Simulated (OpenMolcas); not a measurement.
# C4H14OSi2 (SMILES C[SiH](C)O[SiH](C)C): a chain of runs

We compute a single-point energy (singlet C4H14OSi2, HF/ANO-RCC-MB), then the energy (singlet C4H14OSi2, CASSCF(8,8)/ANO-RCC-VDZ), then a single-point energy (singlet C4H14OSi2, CASPT2(8,8)/ANO-RCC-VDZ), then a single-point energy (doublet [C4H14OSi2]+, CASPT2(7,8)/ANO-RCC-VDZ) of C4H14OSi2. 

The results are computed with OpenMolcas 26.06.

## Step 1: The structure to begin with

The species is C4H14OSi2 (21 atoms), meant as a singlet with charge 0. As SMILES, `C[SiH](C)O[SiH](C)C`. The shape is that of a GFN2-xTB optimisation. This is one conformer, not always the lowest.

Some bond lengths: C1–Si2 1.901 Å, Si2–C3 1.900 Å, Si2–O4 1.628 Å, O4–Si5 1.627 Å, Si5–C6 1.900 Å, Si5–C7 1.901 Å, C1–H8 1.086 Å, C1–H9 1.086 Å, C1–H10 1.087 Å, Si2–H11 1.467 Å, C3–H12 1.085 Å, C3–H13 1.087 Å, C3–H14 1.086 Å, Si5–H15 1.467 Å, C6–H16 1.086 Å, C6–H17 1.085 Å. Some angles: C1–Si2–C3 110.5°, C1–Si2–O4 109.5°, C3–Si2–O4 109.2°, Si2–O4–Si5 157.8°, O4–Si5–C6 108.5°, O4–Si5–C7 109.9°, C6–Si5–C7 110.5°, C1–Si2–H11 112.1°, C3–Si2–H11 112.2°, O4–Si2–H11 103.2°.

## Step 2: The energy at HF/ANO-RCC-MB (DKH2) (run 1)

Contents of step1.inp:

```
>>> EXPORT MOLCAS_PRINT=2

&gateway
  coord
  21
  angstrom
  C       -0.615900      -1.179600       2.113100
  Si      -0.978050       0.525020       1.353940
  C       -2.643770       0.505770       0.439810
  O        0.204490       0.913560       0.304860
  Si       1.154080       0.786450      -1.010750
  C        2.823580       0.051770      -0.480460
  C        0.319050      -0.324300      -2.307740
  H       -1.339140      -1.434010       2.881580
  H        0.369330      -1.200220       2.569770
  H       -0.644170      -1.965870       1.363050
  H       -0.906320       1.598680       2.350510
  H       -3.473790       0.370120       1.125830
  H       -2.688900      -0.296840      -0.291810
  H       -2.804350       1.439360      -0.090820
  H        1.283050       2.169390      -1.483720
  H        3.268410       0.634720       0.320000
  H        3.527170       0.037000      -1.306800
  H        2.717320      -0.968040      -0.120650
  H        0.204760      -1.342800      -1.945980
  H        0.894010      -0.366440      -3.227180
  H       -0.670860       0.046270      -2.556530
  basis
  ANO-RCC-MB
  group
  NoSym

&seward

&scf
  prorbitals
  1 1
```

Run with:

```bash
$ export MOLCAS_MEM=1860
$ pymolcas step1.inp > step1.log
```

The program printed:

```text
--- Start Module: gateway ---
[...]
--- Stop Module: gateway /rc=_RC_ALL_IS_WELL_ ---
--- Start Module: seward ---
[...]
      Basis functions           57
--- Stop Module: seward /rc=_RC_ALL_IS_WELL_ ---
[...]
--- Start Module: scf ---
[...]
       Convergence after   9 Iterations
[...]
::    Total SCF energy                               -813.3843678123
[...]
      Total spin, S                                     0.0000000000
[...]
      Total electronic charge=   74.000000
      Total            charge=   -0.000000
[...]
      Dipole Moment (debye):
      Origin of the operator (angstrom)=    0.0487    0.2884    0.0838
                   X= -2.6173E-01               Y= -1.0587E+00               Z= -3.5788E-01           Total=  1.1478E+00
      Quadrupole Moment (debye*angstrom):
[...]
--- Stop Module: scf /rc=_RC_ALL_IS_WELL_ ---
[...]
```

It took 13 s on 1 thread of Arm Neoverse V1, shared host; peak memory 0.41 GiB.

## Step 3: The energy at CASSCF(8,8)/ANO-RCC-VDZ (DKH2, RICD fitting) (run 2)

Contents of step2.input:

```
&GATEWAY
 Coord
 21
 angstrom
 C       -0.615900      -1.179600       2.113100
 Si      -0.978050       0.525020       1.353940
 C       -2.643770       0.505770       0.439810
 O        0.204490       0.913560       0.304860
 Si       1.154080       0.786450      -1.010750
 C        2.823580       0.051770      -0.480460
 C        0.319050      -0.324300      -2.307740
 H       -1.339140      -1.434010       2.881580
 H        0.369330      -1.200220       2.569770
 H       -0.644170      -1.965870       1.363050
 H       -0.906320       1.598680       2.350510
 H       -3.473790       0.370120       1.125830
 H       -2.688900      -0.296840      -0.291810
 H       -2.804350       1.439360      -0.090820
 H        1.283050       2.169390      -1.483720
 H        3.268410       0.634720       0.320000
 H        3.527170       0.037000      -1.306800
 H        2.717320      -0.968040      -0.120650
 H        0.204760      -1.342800      -1.945980
 H        0.894010      -0.366440      -3.227180
 H       -0.670860       0.046270      -2.556530
 Basis=ANO-RCC-MB
 Group=NoSym

&SEWARD

&RASSCF
 FileOrb=$CurrDir/step1.ScfOrb
 Spin=1
 Nactel=8 0 0
 Inactive=33
 Ras2=8
 OrbListing=Nothing
>>> COPY $Project.RunFile RUNFIL1
>>> COPY $Project.RasOrb INPORB

&GATEWAY
 Coord
 21
 angstrom
 C       -0.615900      -1.179600       2.113100
 Si      -0.978050       0.525020       1.353940
 C       -2.643770       0.505770       0.439810
 O        0.204490       0.913560       0.304860
 Si       1.154080       0.786450      -1.010750
 C        2.823580       0.051770      -0.480460
 C        0.319050      -0.324300      -2.307740
 H       -1.339140      -1.434010       2.881580
 H        0.369330      -1.200220       2.569770
 H       -0.644170      -1.965870       1.363050
 H       -0.906320       1.598680       2.350510
 H       -3.473790       0.370120       1.125830
 H       -2.688900      -0.296840      -0.291810
 H       -2.804350       1.439360      -0.090820
 H        1.283050       2.169390      -1.483720
 H        3.268410       0.634720       0.320000
 H        3.527170       0.037000      -1.306800
 H        2.717320      -0.968040      -0.120650
 H        0.204760      -1.342800      -1.945980
 H        0.894010      -0.366440      -3.227180
 H       -0.670860       0.046270      -2.556530
 Basis=ANO-RCC-VDZ
 Group=NoSym
 RICD

&SEWARD
>>> COPY $Project.RunFile RUNFIL2

&EXPBAS

&RASSCF
 FileOrb=$Project.ExpOrb
 Spin=1
 Nactel=8 0 0
 Inactive=33
 Ras2=8
 OrbListing=Nothing
 OrbAppear=Compact
```

Run with:

```bash
$ export MOLCAS_MEM=1860
$ pymolcas step2.input > step2.log
```

The program printed:

```text
--- Start Module: gateway ---
[...]
--- Stop Module: gateway /rc=_RC_ALL_IS_WELL_ ---
[...]
      Basis functions           57
[...]
      Number of active orbitals                  8
[...]
      Spin quantum number                      0.0
[...]
      Active orbitals                            8
[...]
      Number of CSFs                          1764
[...]
      Number of root(s) required                 1
[...]
 ###    WARNING: Large orbital rotation.                                     ###
 ###############################################################################
      Molecular orbital  38 of symmetry 1 MO space 2  weight is    0.287450
[...]
 ###    WARNING: Large orbital rotation.                                     ###
 ###############################################################################
      Molecular orbital  42 of symmetry 1 MO space 3  weight is    0.469760
[...]
      Convergence after 13 iterations
[...]
      printout of CI-coefficients larger than  0.05 for root  1
      energy=    -813.430380
      conf/sym  11111111     Coeff  Weight
             1  22220000   0.98024 0.96088
            44  2u2du00d  -0.05361 0.00287
      Natural orbitals and occupation numbers for root  1
      sym 1:   1.984038   1.977633   1.983461   1.975463   0.015266   0.023558   0.023687   0.016894
      ************************************************************************************************************************
      *                                                    Final results                                                     *
[...]
::    RASSCF root number  1 Total energy:   -813.43038042
[...]
      Basis functions           99
[...]
--- Start Module: expbas ---
[...]
--- Stop Module: expbas /rc=_RC_ALL_IS_WELL_ ---
--- Start Module: rasscf ---
[...]
      Convergence after 13 iterations
[...]
      Natural orbitals and occupation numbers for root  1
      sym 1:   1.985131   1.981074   1.985104   1.980535   0.013071   0.020455   0.020550   0.014080
      ************************************************************************************************************************
      *                                                    Final results                                                     *
[...]
::    RASSCF root number  1 Total energy:   -813.75151543
[...]
      Total electronic charge=   74.000000
      Total            charge=   -0.000000
[...]
      Dipole Moment (debye):
      Origin of the operator (angstrom)=    0.0487    0.2884    0.0838
                   X= -4.1789E-01               Y= -1.5485E+00               Z= -5.4526E-01           Total=  1.6940E+00
      Quadrupole Moment (debye*angstrom):
[...]
--- Stop Module: rasscf /rc=_RC_ALL_IS_WELL_ ---
[...]
```

Wall time 23 s (1 thread of Arm Neoverse V1, shared host); peak memory 0.41 GiB.

## Step 4: The energy at CASPT2(8,8)/ANO-RCC-VDZ (DKH2, RICD fitting, ipea shift 0.25 Eh, pt2 variant SS) (run 3)

Contents of step3.inp:

```
* C4H14OSi2 CASPT2

&GATEWAY
  Coord
  21
  angstrom
  C       -0.615900      -1.179600       2.113100
  Si      -0.978050       0.525020       1.353940
  C       -2.643770       0.505770       0.439810
  O        0.204490       0.913560       0.304860
  Si       1.154080       0.786450      -1.010750
  C        2.823580       0.051770      -0.480460
  C        0.319050      -0.324300      -2.307740
  H       -1.339140      -1.434010       2.881580
  H        0.369330      -1.200220       2.569770
  H       -0.644170      -1.965870       1.363050
  H       -0.906320       1.598680       2.350510
  H       -3.473790       0.370120       1.125830
  H       -2.688900      -0.296840      -0.291810
  H       -2.804350       1.439360      -0.090820
  H        1.283050       2.169390      -1.483720
  H        3.268410       0.634720       0.320000
  H        3.527170       0.037000      -1.306800
  H        2.717320      -0.968040      -0.120650
  H        0.204760      -1.342800      -1.945980
  H        0.894010      -0.366440      -3.227180
  H       -0.670860       0.046270      -2.556530
  Basis = ANO-RCC-VDZ
  Group = NoSym
  RICD

&SEWARD

&RASSCF
  FileOrb = $CurrDir/step2.RasOrb
  Spin = 1
  Nactel = 8 0 0
  Inactive = 33
  Ras2 = 8
  OrbListing = Nothing
  OrbAppear = Compact

&CASPT2
  Imaginary = 0.2
```

Run with:

```bash
$ export MOLCAS_MEM=1860
$ pymolcas step3.inp > step3.log
```

The program printed:

```text
--- Start Module: gateway ---
[...]
--- Stop Module: gateway /rc=_RC_ALL_IS_WELL_ ---
[...]
      Basis functions           99
[...]
--- Start Module: rasscf ---
[...]
      Number of active orbitals                  8
[...]
      Spin quantum number                      0.0
[...]
      Active orbitals                            8
[...]
      Number of CSFs                          1764
[...]
      Number of root(s) required                 1
[...]
      Convergence after  5 iterations
[...]
      printout of CI-coefficients larger than  0.05 for root  1
      energy=    -813.751515
      conf/sym  11111111     Coeff  Weight
             1  22220000   0.98303 0.96635
            42  2u2d0ud0   0.05163 0.00267
      Natural orbitals and occupation numbers for root  1
      sym 1:   1.985131   1.981073   1.985103   1.980533   0.013072   0.020456   0.020552   0.014081
      ************************************************************************************************************************
      *                                                    Final results                                                     *
[...]
::    RASSCF root number  1 Total energy:   -813.75151543
[...]
      Total electronic charge=   74.000000
      Total            charge=   -0.000000
[...]
      Dipole Moment (debye):
      Origin of the operator (angstrom)=    0.0487    0.2884    0.0838
                   X= -4.1789E-01               Y= -1.5485E+00               Z= -5.4526E-01           Total=  1.6940E+00
      Quadrupole Moment (debye*angstrom):
[...]
--- Stop Module: rasscf /rc=_RC_ALL_IS_WELL_ ---
[...]
--- Start Module: caspt2 ---
[...]
      E2 (Variational):          -0.5487880757
      Total energy:            -814.3003035103
[...]
      Reference weight:           0.82893
[...]
::    CASPT2 Root  1     Total energy:   -814.30030351
[...]
--- Stop Module: caspt2 /rc=_RC_ALL_IS_WELL_ ---
[...]
```

It took 14 s on 1 thread of Arm Neoverse V1, shared host; peak memory 0.083 GiB.

## Step 5: The doublet cation: the energy at CASPT2(7,8)/ANO-RCC-VDZ (DKH2, RICD fitting, ipea shift 0.25 Eh, pt2 variant SS) (run 4)

Contents of step4.input:

```
>>> EXPORT MOLCAS_PRINT=2

&GATEWAY
 Coord
 21
 angstrom
 C       -0.615900      -1.179600       2.113100
 Si      -0.978050       0.525020       1.353940
 C       -2.643770       0.505770       0.439810
 O        0.204490       0.913560       0.304860
 Si       1.154080       0.786450      -1.010750
 C        2.823580       0.051770      -0.480460
 C        0.319050      -0.324300      -2.307740
 H       -1.339140      -1.434010       2.881580
 H        0.369330      -1.200220       2.569770
 H       -0.644170      -1.965870       1.363050
 H       -0.906320       1.598680       2.350510
 H       -3.473790       0.370120       1.125830
 H       -2.688900      -0.296840      -0.291810
 H       -2.804350       1.439360      -0.090820
 H        1.283050       2.169390      -1.483720
 H        3.268410       0.634720       0.320000
 H        3.527170       0.037000      -1.306800
 H        2.717320      -0.968040      -0.120650
 H        0.204760      -1.342800      -1.945980
 H        0.894010      -0.366440      -3.227180
 H       -0.670860       0.046270      -2.556530
 Basis
 ANO-RCC-VDZ
 Group
 NoSym
 RICD

&SEWARD

&RASSCF
 FileOrb
 $CurrDir/step2.RasOrb
 Spin
 2
 Nactel
 7 0 0
 Inactive
 33
 Ras2
 8
 OrbListing
 Nothing
 OrbAppear
 Compact

&CASPT2
 Imaginary
 0.2
```

Run with:

```bash
$ export MOLCAS_MEM=1860
$ pymolcas step4.input > step4.log
```

The program printed:

```text
--- Start Module: gateway ---
[...]
--- Stop Module: gateway /rc=_RC_ALL_IS_WELL_ ---
[...]
      Basis functions           99
[...]
--- Start Module: rasscf ---
[...]
      Number of active orbitals                  8
[...]
      Spin quantum number                      0.5
[...]
      Active orbitals                            8
[...]
      Number of CSFs                          2352
[...]
      Number of root(s) required                 1
[...]
      Convergence after 52 iterations
[...]
      printout of CI-coefficients larger than  0.05 for root  1
      energy=    -813.393816
      conf/sym  11111111     Coeff  Weight
             1  222u0000   0.97918 0.95879
            15  2u2d00u0   0.06314 0.00399
           173  202u0020   0.05531 0.00306
      Natural orbitals and occupation numbers for root  1
      sym 1:   1.980844   1.970563   1.978875   1.001367   0.020451   0.004886   0.024424   0.018590
      ************************************************************************************************************************
      *                                                    Final results                                                     *
[...]
::    RASSCF root number  1 Total energy:   -813.39381649
[...]
      Total electronic charge=   73.000000
      Total            charge=    1.000000
[...]
      Dipole Moment (debye):
      Origin of the operator (angstrom)=    0.0487    0.2884    0.0838
                   X= -8.6346E-01               Y= -5.9985E-01               Z= -3.0610E-02           Total=  1.0518E+00
      Center of Charge (angstrom)
[...]
--- Stop Module: rasscf /rc=_RC_ALL_IS_WELL_ ---
[...]
--- Start Module: caspt2 ---
[...]
      E2 (Variational):          -0.5384933451
      Total energy:            -813.9323098394
[...]
      Reference weight:           0.82686
[...]
::    CASPT2 Root  1     Total energy:   -813.93230984
[...]
--- Stop Module: caspt2 /rc=_RC_ALL_IS_WELL_ ---
[...]
```

Run time: 29 s. Hardware: 1 thread of Arm Neoverse V1, shared host; peak memory 0.083 GiB.

## Step 6: Overview of the runs

| run | level | integral approximation | active rule | partner | energy (Eh) | dipole moment (D) of the reference | wall time |
| --- | --- | --- | --- | --- | --- | --- | --- |
| 1 | HF/ANO-RCC-MB (DKH2) | none | – | base | -813.384368 | 1.15 | 13 s |
| 2 | CASSCF(8,8)/ANO-RCC-VDZ (DKH2, RICD fitting) | RICD | frontier window | base | -813.751515 | 1.69 | 23 s |
| 3 | CASPT2(8,8)/ANO-RCC-VDZ (DKH2, RICD fitting, ipea shift 0.25 Eh, pt2 variant SS) | RICD | frontier window | base | -814.300304 | 1.69 | 14 s |
| 4 | CASPT2(7,8)/ANO-RCC-VDZ (DKH2, RICD fitting, ipea shift 0.25 Eh, pt2 variant SS) | RICD | frontier window | cation | -813.932310 | – | 29 s |

## Step 7: Summary of results

```
                                          quantity          value
                      doublet cation: total energy  -813.93231 Eh
vertical ionisation energy (to the doublet cation)      10.014 eV
```

**Reading.** The vertical ionisation energy comes to 10.01 eV (231 kcal/mol). In run 1 the basis is minimal, so the values are rough. All runs together took 78 s, the longest 29 s.
